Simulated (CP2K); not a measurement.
# CH5FSeSi (SMILES C[Se][SiH2]F): PM3, part 2 of 2

CP2K 2026.2. Earlier steps stand in the parts before.

**3. The distorted shape**

The input, molecule.xyz:

```xyz
9

C      0.362838     1.599369     0.110662
Se     0.999831    -0.053656     0.981453
Si    -0.355643    -1.471162    -0.086124
F      0.029390    -2.943049     0.412819
H      0.569777     1.507385    -0.953983
H     -0.684555     1.722670     0.332747
H      0.911452     2.445365     0.515931
H     -1.749757    -1.312227     0.182249
H     -0.072434    -1.488008    -1.537318
```

The input, job.inp:

```
&GLOBAL
 PROJECT_NAME job
 RUN_TYPE ENERGY
 PRINT_LEVEL MEDIUM
&END GLOBAL

&FORCE_EVAL
 METHOD QS
 &DFT
  CHARGE 0
  MULTIPLICITY 1
  # Quickstep
  &QS
   METHOD PM3
   EPS_DEFAULT 1.0E-10
   &SE
    &COULOMB
     CUTOFF [angstrom] 50
     RC_RANGE [angstrom] 0
    &END COULOMB
    &EXCHANGE
     CUTOFF [angstrom] 50
     RC_RANGE [angstrom] 0
    &END EXCHANGE
   &END SE
  &END QS
  # no periodic images
  &POISSON
   PERIODIC NONE
   POISSON_SOLVER ANALYTIC
  &END POISSON
  &SCF
   SCF_GUESS ATOMIC
   EPS_SCF 1.0E-06
   MAX_SCF 150
   ADDED_MOS 8
   &DIAGONALIZATION
    ALGORITHM STANDARD
   &END DIAGONALIZATION
   &MIXING
    METHOD DIRECT_P_MIXING
    ALPHA 0.4
   &END MIXING
  &END SCF
  &PRINT
   &MOMENTS
    PERIODIC F
    REFERENCE COM
    MAX_MOMENT 1
   &END MOMENTS
   &MO ON
    ENERGIES T
    OCCUPATION_NUMBERS T
    NDIGITS 6
    &EACH
     QS_SCF 0
    &END EACH
    ADD_LAST NUMERIC
   &END MO
   &HIRSHFELD OFF
   &END HIRSHFELD
  &END PRINT
 &END DFT
 &SUBSYS
  &CELL
   ABC [angstrom] 18.7 21.4 18.5
   PERIODIC NONE
  &END CELL
  &TOPOLOGY
   COORD_FILE_NAME molecule.xyz
   COORD_FILE_FORMAT XYZ
   &CENTER_COORDINATES
   &END CENTER_COORDINATES
  &END TOPOLOGY
 &END SUBSYS
&END FORCE_EVAL
```

Started as:

```
$ OMP_NUM_THREADS=1 cp2k.psmp -i job.inp -o job.out
```

The program printed:

```text
CP2K| version string:                                       CP2K version 2026.2
 CP2K| Input file name                                                   job.inp

 GLOBAL| Basis set file name                                           BASIS_SET
 GLOBAL| Potential file name                                           POTENTIAL
 GLOBAL| Coordinate file name                                       molecule.xyz
 GLOBAL| Method name                                                        CP2K
 GLOBAL| Project name                                                        job
 GLOBAL| Run type                                                         ENERGY
 GLOBAL| FFT library                                                       FFTW3
 GLOBAL| Diagonalization library                                       ScaLAPACK
 GLOBAL| Global print level                                               MEDIUM
 GLOBAL| Total number of message passing processes                             1
 GLOBAL| Number of threads for this process                                    1
 GLOBAL| CPU model name                                                  UNKNOWN

 CELL| Volume [angstrom^3]:                                          7403.330000
 CELL| Vector a [angstrom]:      18.700     0.000     0.000   |a| =    18.700000
 CELL| Vector b [angstrom]:       0.000    21.400     0.000   |b| =    21.400000
 CELL| Vector c [angstrom]:       0.000     0.000    18.500   |c| =    18.500000
 CELL| Angle (b,c), alpha [degree]:                                    90.000000
 CELL| Angle (a,c), beta  [degree]:                                    90.000000
 CELL| Angle (a,b), gamma [degree]:                                    90.000000
 CELL| Numerically orthorhombic:                                             YES
 CELL| Periodicity                                                          NONE

 GENERATE|  Preliminary Number of Bonds generated:                             0
 GENERATE|  Achieved consistency in connectivity generation.

                                   2008 - 2015

 SEMIEMPIRICAL|                             Coulomb Integral cutoff/taper values
 SEMIEMPIRICAL| Cutoff [a.u.]                                             94.486
 SEMIEMPIRICAL| Taper  [a.u.]                                             94.486
 SEMIEMPIRICAL| Range  [a.u.]                                              0.000

 SEMIEMPIRICAL|                            Exchange Integral cutoff/taper values
 SEMIEMPIRICAL| Cutoff [a.u.]                                             94.486
 SEMIEMPIRICAL| Taper  [a.u.]                                             94.486
 SEMIEMPIRICAL| Range  [a.u.]                                              0.000

 ATOMIC KIND INFORMATION

  1. Atomic kind: C                                     Number of atoms:       1

     Orbital Basis Set                                             Carbon_STO-6G

       Number of orbital shell sets:                                           2
       Number of orbital shells:                                               2
       Number of primitive Cartesian functions:                               12
       Number of Cartesian basis functions:                                    4
       Number of spherical basis functions:                                    4
       Norm type:                                                              2

     AE Potential information for                                         Carbon
       Gaussian exponent of the core charge distribution:               3.373250
       Electronic configuration (s p d ...):                       2   2   0   0

  2. Atomic kind: Se                                    Number of atoms:       1

     Orbital Basis Set                                           Selenium_STO-6G

       Number of orbital shell sets:                                           2
       Number of orbital shells:                                               2
       Number of primitive Cartesian functions:                               12
       Number of Cartesian basis functions:                                    4
       Number of spherical basis functions:                                    4
       Norm type:                                                              2

     AE Potential information for                                       Selenium
       Gaussian exponent of the core charge distribution:               1.486326
       Electronic configuration (s p d ...):                       2   4   0   0

  3. Atomic kind: Si                                    Number of atoms:       1

     Orbital Basis Set                                            Silicon_STO-6G

       Number of orbital shell sets:                                           2
       Number of orbital shells:                                               2
       Number of primitive Cartesian functions:                               12
       Number of Cartesian basis functions:                                    4
       Number of spherical basis functions:                                    4
       Norm type:                                                              2

     AE Potential information for                                        Silicon
       Gaussian exponent of the core charge distribution:               1.623245
       Electronic configuration (s p d ...):                       2   2   0   0

  4. Atomic kind: F                                     Number of atoms:       1

     Orbital Basis Set                                           Fluorine_STO-6G

       Number of orbital shell sets:                                           2
       Number of orbital shells:                                               2
       Number of primitive Cartesian functions:                               12
       Number of Cartesian basis functions:                                    4
       Number of spherical basis functions:                                    4
       Norm type:                                                              2

     AE Potential information for                                       Fluorine
       Gaussian exponent of the core charge distribution:               3.858025
       Electronic configuration (s p d ...):                       2   5   0   0

  5. Atomic kind: H                                     Number of atoms:       5

     Orbital Basis Set                                           Hydrogen_STO-6G

       Number of orbital shell sets:                                           1
       Number of orbital shells:                                               1
       Number of primitive Cartesian functions:                                6
       Number of Cartesian basis functions:                                    1
       Number of spherical basis functions:                                    1
       Norm type:                                                              2

     AE Potential information for                                       Hydrogen
       Gaussian exponent of the core charge distribution:              12.500000
       Electronic configuration (s p d ...):                       1   0   0   0

 MOLECULE KIND INFORMATION

 All atoms are their own molecule, skipping detailed information

 TOTAL NUMBERS AND MAXIMUM NUMBERS

  Total number of            - Atomic kinds:                                   5
                             - Atoms:                                          9
                             - Shell sets:                                    13
                             - Shells:                                        13
                             - Primitive Cartesian functions:                 78
                             - Cartesian basis functions:                     21
                             - Spherical basis functions:                     21

  Maximum angular momentum of the orbital basis functions:                     1

 MODULE QUICKSTEP: ATOMIC COORDINATES IN ANGSTROM

   Atom Kind Element         X             Y             Z       Z(eff)     Mass
      1    1 C     6     10.087801     12.548211      9.638594   4.0000  12.0107
      2    2 Se   34     10.724794     10.895186     10.509385   6.0000  78.9600
      3    3 Si   14      9.369320      9.477680      9.441808   4.0000  28.0855
      4    4 F     9      9.754353      8.005793      9.940751   7.0000  18.9984
      5    5 H     1     10.294740     12.456227      8.573949   1.0000   1.0079
      6    5 H     1      9.040408     12.671512      9.860679   1.0000   1.0079
      7    5 H     1     10.636415     13.394207     10.043863   1.0000   1.0079
      8    5 H     1      7.975206      9.636615      9.710181   1.0000   1.0079
      9    5 H     1      9.652529      9.460834      7.990614   1.0000   1.0079

 SCF PARAMETERS         Density guess:                                    ATOMIC
                        --------------------------------------------------------
                        max_scf:                                             150
                        max_scf_history:                                       0
                        max_diis:                                              4
                        --------------------------------------------------------
                        eps_scf:                                        1.00E-06
                        eps_scf_history:                                0.00E+00
                        eps_diis:                                       1.00E-01
                        eps_eigval:                                     1.00E-05
                        --------------------------------------------------------
                        level_shift [a.u.]:                             0.000000
                        added MOs                                         8    0
                        --------------------------------------------------------
                        Mixing method:                           DIRECT_P_MIXING
                        --------------------------------------------------------
                        No outer SCF

 PW_GRID| Information for grid number                                          1
 PW_GRID| Cutoff [a.u.]                                                      1.0
 PW_GRID| spherical cutoff:                                                   NO
 PW_GRID|   Bounds   1             -7       7                Points:          15
 PW_GRID|   Bounds   2            -10       9                Points:          20
 PW_GRID|   Bounds   3             -7       7                Points:          15
 PW_GRID| Volume element (a.u.^3)   11.10         Volume (a.u.^3)     49960.1479
 PW_GRID| Grid span                                                    FULLSPACE

 POISSON| Solver                                                        ANALYTIC
 POISSON| Periodicity                                                       NONE

 Extrapolation method: initial_guess

 Number of electrons:                                                         26
 Number of occupied orbitals:                                                 13
 Number of molecular orbitals:                                                21

 Number of orbital functions:                                                 21
 Number of independent orbital functions:                                     21

 SCF WAVEFUNCTION OPTIMIZATION

  Step     Update method      Time    Convergence         Total energy    Change
  ------------------------------------------------------------------------------
     1 P_Mix/Diag. 0.40E+00    0.0     0.80835139       -29.0010274776 -2.90E+01
     2 P_Mix/Diag. 0.40E+00    0.0     0.49650499       -30.3763603727 -1.38E+00
     3 P_Mix/Diag. 0.40E+00    0.0     0.30380151       -31.3984063408 -1.02E+00
     4 P_Mix/Diag. 0.40E+00    0.0     0.18543559       -32.0910100152 -6.93E-01
     5 P_Mix/Diag. 0.40E+00    0.0     0.13367897       -32.5378943879 -4.47E-01
     6 P_Mix/Diag. 0.40E+00    0.0     0.09880826       -32.8183218237 -2.80E-01
     7 DIIS/Diag.  0.69E-02    0.0     0.09794410       -32.9914310294 -1.73E-01
     8 DIIS/Diag.  0.78E-03    0.0     0.00325404       -33.2595036169 -2.68E-01
     9 DIIS/Diag.  0.17E-02    0.0     0.00266130       -33.2594830204  2.06E-05
    10 DIIS/Diag.  0.22E-02    0.0     0.00411821       -33.2594906590 -7.64E-06
    11 DIIS/Diag.  0.25E-03    0.0     0.00040255       -33.2595098860 -1.92E-05
    12 DIIS/Diag.  0.68E-04    0.0     0.00009404       -33.2595101169 -2.31E-07
    13 DIIS/Diag.  0.16E-04    0.0     0.00004783       -33.2595101382 -2.13E-08
    14 DIIS/Diag.  0.42E-05    0.0     0.00001297       -33.2595101415 -3.30E-09
    15 DIIS/Diag.  0.11E-05    0.0     0.00000911       -33.2595101418 -2.30E-10
    16 DIIS/Diag.  0.54E-06    0.0     0.00000222       -33.2595101418 -3.63E-11
    17 DIIS/Diag.  0.41E-06    0.0     0.00000303       -33.2595101418 -4.33E-12
    18 DIIS/Diag.  0.23E-06    0.0     0.00000044       -33.2595101418 -3.78E-12

  *** SCF run converged in    18 steps ***

  Core-core repulsion energy [eV]:                           1290.55100482682815
  Core Hamiltonian energy [eV]:                             -1477.51743682123447
  Two-electron integral energy [eV]:                        -1436.14173071096252
  Electronic energy [eV]:                                   -2195.58830217671584

  Total energy [eV]:                                         -905.03729734988758

  Atomic reference energy [eV]:                               901.25804301062976
  Heat of formation [kcal/mol]:                               -87.15168236437735

 MO| EIGENVALUES AND OCCUPATION NUMBERS
 MO|
 MO|  Index      Eigenvalue [a.u.]        Eigenvalue [eV]             Occupation
 MO|      1              -1.105723             -30.088262               2.000000
 MO|      2              -0.799948             -21.767682               2.000000
 MO|      3              -0.662296             -18.021992               2.000000
 MO|      4              -0.629288             -17.123786               2.000000
 MO|      5              -0.622414             -16.936737               2.000000
 MO|      6              -0.596580             -16.233758               2.000000
 MO|      7              -0.555372             -15.112452               2.000000
 MO|      8              -0.554357             -15.084821               2.000000
 MO|      9              -0.505628             -13.758842               2.000000
 MO|     10              -0.451965             -12.298599               2.000000
 MO|     11              -0.439964             -11.972032               2.000000
 MO|     12              -0.375803             -10.226113               2.000000
 MO|     13              -0.330757              -9.000368               2.000000
 MO|     14              -0.086977              -2.366767               0.000000
 MO|     15              -0.018782              -0.511094               0.000000
 MO|     16               0.032476               0.883715               0.000000
 MO|     17               0.050974               1.387076               0.000000
 MO|     18               0.066483               1.809086               0.000000
 MO|     19               0.131341               3.573970               0.000000
 MO|     20               0.138304               3.763442               0.000000
 MO|     21               0.140694               3.828481               0.000000
 MO| Sum:                                                              26.000000
 MO| E(Fermi):           -0.330757 a.u.         -9.000368 eV
 MO| Band gap:            0.243780 a.u.          6.633601 eV

 POPULATION ANALYSIS

  # Atom   Element   Kind        Atomic population                    Net charge
       1      C         1                 4.204096                     -0.204096
       2      Se        2                 6.171302                     -0.171302
       3      Si        3                 3.327621                      0.672379
       4      F         4                 7.266279                     -0.266279
       5      H         5                 0.923167                      0.076833
       6      H         5                 0.925583                      0.074417
       7      H         5                 0.914339                      0.085661
       8      H         5                 1.138087                     -0.138087
       9      H         5                 1.129527                     -0.129527
 # Total charge                          26.000000                     -0.000000

 SE_DIPOLE| Dipole type                                             non-periodic
 SE_DIPOLE| Moment [a.u.]           0.64843801      -0.62726810       0.64684056
 SE_DIPOLE| Moment [Debye]          1.64816485      -1.59435634       1.64410455
 SE_DIPOLE| Derivative [a.u.]       0.00000000       0.00000000       0.00000000

 ENERGY| Total FORCE_EVAL ( QS ) energy [hartree]            -33.259510141812520

 MEMORY| Estimated peak process memory [MiB]                                 138

 -------------------------------------------------------------------------------
 ----                             MULTIGRID INFO                            ----
 -------------------------------------------------------------------------------
 total grid count     :          2970              cutoff [a.u.]            1.00

 -------------------------------------------------------------------------------
 -                                                                             -
 -                                T I M I N G                                  -
 -                                                                             -
 -------------------------------------------------------------------------------
 SUBROUTINE                       CALLS  ASD         SELF TIME        TOTAL TIME
                                MAXIMUM       AVERAGE  MAXIMUM  AVERAGE  MAXIMUM
 CP2K                                 1  1.0    0.003    0.003    0.034    0.034
 qs_energies                          1  2.0    0.000    0.000    0.026    0.026
 scf_env_do_scf                       1  3.0    0.000    0.000    0.024    0.024
 scf_env_do_scf_inner_loop           18  4.0    0.001    0.001    0.024    0.024
 qs_scf_new_mos                      18  5.0    0.000    0.000    0.017    0.017
 calculate_dm_sparse                 18  6.0    0.000    0.000    0.010    0.010
 cp_dbcsr_plus_fm_fm_t               18  7.0    0.000    0.000    0.010    0.010
 dbcsr_multiply_generic              18  8.0    0.000    0.000    0.008    0.008
 qs_ks_update_qs_env                 18  5.0    0.000    0.000    0.005    0.005
 rebuild_ks_matrix                   18  6.0    0.000    0.000    0.005    0.005
 build_se_fock_matrix                18  7.0    0.000    0.000    0.005    0.005
 make_m2s                            36  9.0    0.000    0.000    0.004    0.004
 build_fock_matrix_coulomb           18  8.0    0.001    0.001    0.004    0.004
 qs_init_subsys                       1  2.0    0.001    0.001    0.004    0.004
 dbcsr_finalize                     319 10.2    0.001    0.001    0.003    0.003
 -------------------------------------------------------------------------------

 -------------------------------------------------------------------------------
```

Run time: 0.28 s. Hardware: 1 thread of Arm Neoverse V1, shared host.

**4. Results**

What follows sums up all 2 parts.

At PM3:

| quantity | value |
| --- | --- |
| first shape: total energy | -33.26231 Eh |
| first shape: dipole moment | 2.85 D |
| first shape: HOMO energy | -8.98 eV |
| first shape: LUMO energy | -2.30 eV |
| first shape: HOMO–LUMO gap | 6.68 eV |
| first shape: heat of formation | -88.9 kcal/mol |
| distorted shape: total energy | -33.25951 Eh |
| distorted shape: dipole moment | 2.82 D |
| distorted shape: HOMO energy | -9.00 eV |
| distorted shape: LUMO energy | -2.37 eV |
| distorted shape: HOMO–LUMO gap | 6.63 eV |
| distorted shape: heat of formation | -87.2 kcal/mol |
| energy change with the atoms displaced | 0.076 eV |

**Reading.** With the atoms displaced the energy rises by 0.08 eV (1.8 kcal/mol). The first shape isn't relaxed at this level, so the change isn't measured from a minimum.
